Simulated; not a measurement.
# interstitial H in Ge: molecular dynamics, part 2 of 3

Aim: see whether the interstitial stays in its void or moves on. The start is relaxed first. Runs: 130 steps of 0.75 fs at constant energy, with velocities drawn for 2400 K; 260 steps of 0.5 fs at constant energy, with velocities drawn for 1680 K. The host cell (diamond) has 16 atoms; the extra atom is the last.

DFT PBE+D3(BJ), plane waves, PAW, scalar-relativistic, no spin polarisation. Earlier steps stand in the parts before.

### Step 7. Frames from the trajectory

Positions (Å) and forces (eV/Å):

```xyz
17
Lattice="0.000 5.660 5.660 5.660 0.000 5.660 5.660 5.660 0.000" Properties=species:S:1:pos:R:3:forces:R:3 pbc="T T T" time_fs=16.5 T=1728 dE=1.3902
Ge   -0.032    0.271   -0.325   -1.278   -0.493    0.182
Ge    1.274    1.241    1.395    0.170    0.612    0.291
Ge    2.924    2.639    0.193   -1.394   -0.070   -1.165
Ge    4.311    4.136    1.254    0.635    2.129    0.920
Ge    2.744   -0.083    2.824    0.000   -0.975   -0.589
Ge    3.718    1.742    3.847    0.820    1.731    0.318
Ge    5.822    2.848    2.713   -1.425   -0.268    0.408
Ge    7.116    4.122    4.209    0.092    0.181    1.884
Ge   -0.019    2.789    2.876    0.759   -0.162    0.448
Ge    1.358    4.218    4.423   -0.095    0.441   -1.371
Ge    2.924    5.688    2.990   -0.406   -1.861   -1.025
Ge    4.290    7.008    4.314    0.601    0.476    0.611
Ge    2.816    2.977    5.789    0.948   -0.578    0.173
Ge    4.373    4.282    7.151   -1.003   -0.239    0.375
Ge    5.698    5.662    5.799    1.505    0.214   -1.010
Ge    7.277    7.099    7.172   -0.369   -0.913   -0.402
H     2.655    2.784    3.044    0.438   -0.226   -0.050
17
Lattice="0.000 5.660 5.660 5.660 0.000 5.660 5.660 5.660 0.000" Properties=species:S:1:pos:R:3:forces:R:3 pbc="T T T" time_fs=32.2 T=981 dE=2.9382
Ge    0.096    0.317   -0.439   -1.509   -0.024   -0.122
Ge    1.205    1.209    1.441   -0.100    0.625    0.251
Ge    2.904    2.517    0.237   -1.773    0.007   -1.364
Ge    4.278    4.034    1.184    0.941    2.378    1.259
Ge    2.693   -0.083    2.829   -0.059   -1.102   -0.684
Ge    3.663    1.685    3.901    1.378    2.263    0.132
Ge    5.824    2.823    2.642   -1.564   -0.167    0.601
Ge    7.082    4.084    4.152    0.040    0.118    2.255
Ge   -0.110    2.807    2.865    1.116   -0.218    0.482
Ge    1.361    4.142    4.434   -0.470    0.456   -1.700
Ge    2.937    5.750    3.043   -0.815   -2.193   -1.294
Ge    4.299    7.010    4.342    0.962    0.500    0.738
Ge    2.863    3.065    5.816    1.094   -0.720   -0.006
Ge    4.390    4.386    7.162   -1.105   -0.348    0.573
Ge    5.727    5.724    5.842    1.975    0.319   -1.374
Ge    7.380    7.165    7.179   -0.503   -1.230   -0.457
H     2.726    2.959    2.706    0.393   -0.665    0.709
17
Lattice="0.000 5.660 5.660 5.660 0.000 5.660 5.660 5.660 0.000" Properties=species:S:1:pos:R:3:forces:R:3 pbc="T T T" time_fs=48.8 T=1027 dE=2.8437
Ge    0.179    0.362   -0.561   -1.226   -0.055    0.218
Ge    1.130    1.196    1.498   -0.293    0.331   -0.049
Ge    2.825    2.394    0.236   -0.945    1.111   -0.799
Ge    4.273    4.009    1.151    0.213    1.848    0.499
Ge    2.638   -0.121    2.814    0.042   -0.483    0.285
Ge    3.656    1.689    3.970    2.132   -0.825    1.607
Ge    5.777    2.792    2.590   -0.665   -0.121    0.718
Ge    7.048    4.048    4.170   -0.042   -0.208    1.905
Ge   -0.166    2.819    2.870    0.871   -0.056    0.158
Ge    1.351    4.079    4.389    0.003    0.409   -0.961
Ge    2.925    5.739    3.055   -0.173   -1.931   -0.939
Ge    4.339    7.028    4.395    0.371   -0.096    0.275
Ge    2.949    3.133    5.844    0.398   -0.718   -0.245
Ge    4.372    4.484    7.192   -0.074    0.024    0.237
Ge    5.824    5.797    5.841    1.450   -0.334   -0.931
Ge    7.471    7.194    7.171   -0.688   -0.817   -0.190
H     2.999    2.593    3.067   -1.374    1.920   -1.787
17
Lattice="0.000 5.660 5.660 5.660 0.000 5.660 5.660 5.660 0.000" Properties=species:S:1:pos:R:3:forces:R:3 pbc="T T T" time_fs=65.2 T=1186 dE=2.5136
Ge    0.217    0.406   -0.675   -1.129    0.115    0.391
Ge    1.045    1.193    1.552   -0.330   -0.237   -0.351
Ge    2.710    2.310    0.205   -0.100    1.764   -0.562
Ge    4.276    4.050    1.139   -0.451    1.094    0.227
Ge    2.583   -0.174    2.807   -0.289    0.395    0.981
Ge    3.696    1.717    4.045    0.691    0.274   -1.159
Ge    5.701    2.756    2.563   -0.183    0.041    0.733
Ge    7.013    4.005    4.256   -0.006   -0.393    1.076
Ge   -0.195    2.829    2.880   -0.163    0.099   -0.162
Ge    1.344    4.029    4.308    0.944    0.140   -0.158
Ge    2.907    5.662    3.034    0.837   -0.945   -0.463
Ge    4.392    7.043    4.457   -0.507   -0.529   -0.319
Ge    3.047    3.176    5.861   -0.604   -0.330   -0.477
Ge    4.353    4.582    7.230    1.218    0.196   -0.205
Ge    5.971    5.857    5.807    0.371   -1.109   -0.318
Ge    7.538    7.193    7.156   -0.655   -0.117    0.266
H     2.502    3.021    3.016    0.355   -0.457    0.501
17
Lattice="0.000 5.660 5.660 5.660 0.000 5.660 5.660 5.660 0.000" Properties=species:S:1:pos:R:3:forces:R:3 pbc="T T T" time_fs=81.0 T=1184 dE=2.5175
Ge    0.216    0.450   -0.772   -0.674   -0.361    0.598
Ge    0.952    1.184    1.593   -0.099   -0.625   -0.546
Ge    2.596    2.286    0.157    0.408    1.427   -0.195
Ge    4.265    4.128    1.135   -0.444    0.716    0.053
Ge    2.522   -0.214    2.831   -0.189    0.384    1.145
Ge    3.758    1.751    4.080    1.179   -1.172   -0.752
Ge    5.622    2.723    2.562    0.378    0.244    0.617
Ge    6.979    3.952    4.373   -0.050   -0.366   -0.163
Ge   -0.224    2.842    2.885   -0.688    0.255   -0.343
Ge    1.366    3.990    4.226    1.083    0.723    0.774
Ge    2.915    5.553    2.997    1.173   -0.390   -0.343
Ge    4.428    7.041    4.507   -0.978   -0.749   -0.523
Ge    3.124    3.207    5.866   -0.710    0.063    0.175
Ge    4.372    4.681    7.262    1.338    0.073   -0.267
Ge    6.125    5.880    5.763   -0.611   -1.093   -0.012
Ge    7.581    7.188    7.152   -0.382    0.378    0.759
H     2.518    2.622    3.636   -0.735    0.493   -0.977
17
Lattice="0.000 5.660 5.660 5.660 0.000 5.660 5.660 5.660 0.000" Properties=species:S:1:pos:R:3:forces:R:3 pbc="T T T" time_fs=97.5 T=1096 dE=2.6992
Ge    0.191    0.485   -0.852   -0.137   -0.721    0.756
Ge    0.852    1.153    1.615    0.180   -0.527   -0.695
Ge    2.491    2.307    0.101    0.973    0.054    0.784
Ge    4.239    4.234    1.134    0.118    0.103   -0.286
Ge    2.453   -0.241    2.895    0.228    0.455    0.701
Ge    3.844    1.760    4.085   -0.989   -0.536   -0.773
Ge    5.553    2.698    2.581    0.838    0.630   -0.040
Ge    6.941    3.884    4.489   -0.465    0.144   -1.496
Ge   -0.280    2.865    2.880   -0.721    0.153   -0.025
Ge    1.429    3.967    4.164    0.822    0.120    0.682
Ge    2.963    5.429    2.946    1.106    0.737   -0.151
Ge    4.432    7.012    4.541   -0.936   -0.669   -0.640
Ge    3.178    3.239    5.872   -0.775   -0.058   -0.212
Ge    4.437    4.787    7.285    0.569   -0.068   -0.204
Ge    6.266    5.867    5.715   -1.140   -0.353    0.150
Ge    7.613    7.195    7.173   -0.168    0.474    0.945
H     2.273    2.624    3.041    0.498    0.062    0.504
```

On run 1: The temperature starts at 2400 K and averages 1180 K in the second half, where it ranges from 1027 to 1262 K; a mean near half the start is what vibrations about a minimum give, since they share energy equally between motion and strain. The total energy strays from its start by at most 0.31 meV/atom, 0.2 % of the mean kinetic energy, which is good for a step of 0.75 fs. The farthest move is 0.87 Å against a mean nearest distance of 2.5 Å: a large displacement, and the run is too short to tell whether atoms leave their places. The interstitial H17 strays up to 0.87 Å from where this run began and ends 0.65 Å from it (the host's drift taken out), so it has kept its site.

### Step 8. Run 2

260 steps of 0.5 fs at constant energy, with velocities drawn for 1680 K, starting from the last frame of an earlier run, with new velocities.

The input, input.yaml:

```yaml
crystal:
  lattice:
    - [0.0, 5.66, 5.66]
    - [5.66, 0.0, 5.66]
    - [5.66, 5.66, 0.0]
  atoms:
    - { symbol: Ge, position: [-0.04924659, -0.1012118, 0.13487575] }
    - { symbol: Ge, position: [0.16921998, 0.11614901, 0.03440008] }
    - { symbol: Ge, position: [-0.00735061, 0.02515876, 0.41498454] }
    - { symbol: Ge, position: [0.09967992, 0.10060586, 0.64837976] }
    - { symbol: Ge, position: [0.01776747, 0.49369271, -0.06028149] }
    - { symbol: Ge, position: [0.17679683, 0.54491006, 0.13421666] }
    - { symbol: Ge, position: [-0.02417129, 0.48021645, 0.5008053] }
    - { symbol: Ge, position: [0.12651318, 0.66660023, 0.55972] }
    - { symbol: Ge, position: [0.532215, -0.02342343, -0.02612302] }
    - { symbol: Ge, position: [0.59215888, 0.14358861, 0.10881731] }
    - { symbol: Ge, position: [0.47806889, 0.04249841, 0.48104568] }
    - { symbol: Ge, position: [0.62906721, 0.17315075, 0.60982718] }
    - { symbol: Ge, position: [0.52417554, 0.51332028, 0.04812182] }
    - { symbol: Ge, position: [0.6745191, 0.6126173, 0.17127931] }
    - { symbol: Ge, position: [0.46962177, 0.54016185, 0.56692542] }
    - { symbol: Ge, position: [0.59672599, 0.67056797, 0.67446758] }
    - { symbol: H, position: [0.29958056, 0.23760741, 0.16403039] }
basis:
  ecutwfc: 420.0
kpoints:
  mp_grid: { grid: [2, 2, 2] }
hamiltonian:
  xc: pbe
  dispersion: d3bj
  pseudopotentials: { kind: paw, paw: { folder: soft_1 } }
scf:
  occupations: { method: fermi_dirac, width: 0.05 }
  lower_state_search: "off"
md:
  timestep: 0.5
  n_steps: 260
  ensemble: nve
  temperature: 1680.0
  initial_velocities: maxwell_boltzmann
  seed: 274010
```

On the command line:

```sh
dft run input.yaml --threads 2 --pin off --max-ram 5120MiB --backend cpu --events-out ev --progress --plain --runs-dir out
```

Output, shortened:

```text
Warning: md: disabling space-group detection — thermal motion breaks the input geometry's symmetry, so no spatial operation reduces the k-mesh or symmetrises the density; time reversal is kept, so that k and −k are solved as one point where they differ and the mesh holds both, and exact [...]
Warning: RAYON_NUM_THREADS=2 ignored (pool sized by the plan → 2); use --threads N
[...]
Pseudopotentials: kind: paw
Pseudopotential: Ge, paw, valence charge 14, recommended cutoff 420 eV (normal), <dir>
Pseudopotential: H, paw, valence charge 1, recommended cutoff 420 eV (normal), <dir>
Functional definition: PBE
[...]
Crystal: 17 atoms, lattice volume = 362.643 Å³
[...]
WARN: dispersion: an atom stands within reach of a switch of its C6 between two reference coordination numbers of its element: through that C6 alone, e_disp changes by 0.025 eV or more while the distances to its neighbours run over a stretch of 0.05 Å that contains this geometry (sites [...]
md step     0: t =     0.00 fs  T =  1680.0 K  F+E_penalty+E_count = -68734.35713991 eV  E_kin = 3.474509 eV  conserved = -68730.88263114 eV  (11 SCF iters)
[...]
md step     1: t =     0.50 fs  T =  1678.3 K  F+E_penalty+E_count = -68734.35362360 eV  E_kin = 3.470996 eV  conserved = -68730.88262716 eV  (6 SCF iters, 3 dispersion substeps)
[...]
SCF iter   1: F=—  HF=-68734.349306 eV  |F-HF|=—  |Δ(HF+E_count)|=         —  Δρ=4.55e-4  dr2=4.73e-4  ethr=1.69e-7  ⟨swp⟩=2.5  Hψ=4240  notcnv=0
[...]
```

### Step 9. The log goes on: dynamics from the last frame of the run before

Output, continued, shortened:

```text
SCF iter   2: F=—  HF=-68734.349282 eV  |F-HF|=—  |Δ(HF+E_count)|=   2.39e-5  Δρ=1.40e-4  dr2=1.20e-4  ethr=1.69e-7  ⟨swp⟩=2.0  Hψ=1927  notcnv=0
[...]
WARN: dispersion: an atom stands within reach of a switch of its C6 between two reference coordination numbers of its element: through that C6 alone, e_disp changes by 0.025 eV or more while the distances to its neighbours run over a stretch of 0.05 Å that contains this geometry (sites [...]
  atom   1  Ge     0.78763914     0.72577201    -1.11229760
  atom   2  Ge     0.35090021    -0.15741695     0.07029483
  atom   3  Ge     0.56612819    -0.41143437    -1.75754432
  atom   4  Ge    -0.97491519    -0.81050439     1.08851875
  atom   5  Ge    -1.04872930     1.44962377     1.34408589
  atom   6  Ge    -0.17580471    -1.01677802     0.43973077
  atom   7  Ge     0.84635272    -0.17912254     0.29112266
  atom   8  Ge    -0.48665775    -0.00168872    -1.02172161
[...]
--- MD trajectory: 260 steps, t = 0.0 → 130.0 fs ---
  final state: T = 1267.2 K   F+E_penalty+E_count = -68733.50316226 eV   E_kin = 2.620688 eV
  conserved energy: peak-to-peak 1.238e-3 eV (7.284e-5 eV/atom) over 130.0 fs
```

Wall time 55 min (2 threads of Arm Neoverse N1, shared host); peak memory 1.3 GiB.

### Step 10. What the atoms did

One step in 11; energies are changes from step 0; msd is the mean square displacement from the start, the centre of mass held:

| time (fs) | T (K) | potential energy change (meV/atom) | total energy change (meV/atom) | msd H (Å²) | msd Ge (Å²) |
| --- | --- | --- | --- | --- | --- |
| 0.0 | 1680 | 0.0 | 0.00 | 0.000 | 0.000 |
| 5.5 | 1639 | 5.0 | 0.00 | 0.049 | 0.002 |
| 11.0 | 1563 | 14.2 | 0.00 | 0.202 | 0.007 |
| 16.5 | 1348 | 40.4 | -0.01 | 0.559 | 0.014 |
| 22.0 | 1152 | 64.2 | -0.03 | 0.763 | 0.023 |
| 27.5 | 936 | 90.5 | 0.01 | 0.843 | 0.033 |
| 33.0 | 831 | 103.3 | 0.02 | 0.791 | 0.043 |
| 38.5 | 920 | 92.5 | 0.01 | 0.522 | 0.052 |
| 44.0 | 1005 | 82.1 | -0.01 | 0.288 | 0.061 |
| 49.5 | 1110 | 69.3 | -0.02 | 0.082 | 0.069 |
| 55.0 | 1134 | 66.4 | 0.01 | 0.011 | 0.077 |
| 60.5 | 1161 | 63.2 | 0.01 | 0.045 | 0.085 |
| 66.0 | 1278 | 49.0 | 0.01 | 0.010 | 0.094 |
| 71.5 | 1396 | 34.5 | -0.02 | 0.068 | 0.104 |
| 77.0 | 1401 | 34.0 | 0.00 | 0.310 | 0.114 |
| 82.5 | 1414 | 32.4 | 0.01 | 0.612 | 0.126 |
| 88.0 | 1383 | 36.1 | 0.01 | 0.864 | 0.138 |
| 93.5 | 1396 | 34.6 | 0.00 | 0.871 | 0.152 |
| 99.0 | 1408 | 33.1 | 0.01 | 0.667 | 0.167 |
| 104.5 | 1455 | 27.3 | 0.00 | 0.359 | 0.184 |
| 110.0 | 1485 | 23.8 | 0.00 | 0.163 | 0.202 |
| 115.5 | 1413 | 32.5 | 0.02 | 0.235 | 0.222 |
| 121.0 | 1402 | 33.8 | 0.00 | 0.418 | 0.241 |
| 126.5 | 1343 | 41.0 | 0.00 | 0.733 | 0.262 |
| 130.0 | 1267 | 50.2 | 0.01 | 0.921 | 0.275 |

time (fs), T (K) and a bar:
```
      0.0       1680 ##############################
      5.5       1639 #############################
     11.5       1555 ##########################
     17.0       1313 #################
     22.5       1139 ###########
     28.5        903 ##
     34.0        834 
     39.5        948 ####
     45.0       1001 ######
     51.0       1138 ###########
     56.5       1132 ###########
     62.0       1183 ############
     68.0       1338 ##################
     73.5       1378 ###################
     79.0       1429 #####################
     85.0       1393 ####################
     90.5       1387 ####################
     96.0       1399 ####################
    101.5       1428 #####################
    107.5       1476 #######################
    113.0       1460 ######################
    118.5       1402 ####################
    124.5       1371 ###################
    130.0       1267 ###############
```

Bonds that form or break, judged by distance (formed within 1.15 times the sum of covalent radii and held on average over 12 fs, broken when stretched by half; pairs already stretched at the start don't count as bonds):

| time (fs) | bond | event |
| --- | --- | --- |
| 13.5 | Ge6–H17 | forms |
| 94.0 | Ge10–H17 | forms |
| 103.5 | Ge1–Ge4 | forms |
| 116.5 | Ge10–H17 | breaks |

Pair distribution over the second half of the run:

| r (Å) | g Ge–Ge | g Ge–H |
| --- | --- | --- |
| 0.68 | 0.00 | 0.00 |
| 0.84 | 0.00 | 0.00 |
| 1.00 | 0.00 | 0.00 |
| 1.16 | 0.00 | 0.00 |
| 1.32 | 0.00 | 0.00 |
| 1.48 | 0.00 | 0.61 |
| 1.64 | 0.00 | 2.03 |
| 1.80 | 0.00 | 1.53 |
| 1.96 | 0.00 | 1.54 |
| 2.12 | 0.06 | 1.03 |
| 2.28 | 0.82 | 0.64 |
| 2.44 | 2.80 | 0.77 |
| 2.60 | 2.51 | 2.16 |
| 2.76 | 0.78 | 1.52 |
| 2.92 | 0.38 | 2.09 |
| 3.08 | 0.40 | 1.74 |

First peaks of g(r) that rise above 1 (not always the tallest), and, where a minimum follows, the mean number of second-named atoms round a first-named one up to the next minimum:

| pair | peak (Å) | height | minimum (Å) | neighbours |
| --- | --- | --- | --- | --- |
| Ge–Ge | 2.52 | 3.0 | - | - |
| Ge–H | 1.64 | 2.0 | 2.28 | 0.1 |

(Part 2 of 3 ends here.)
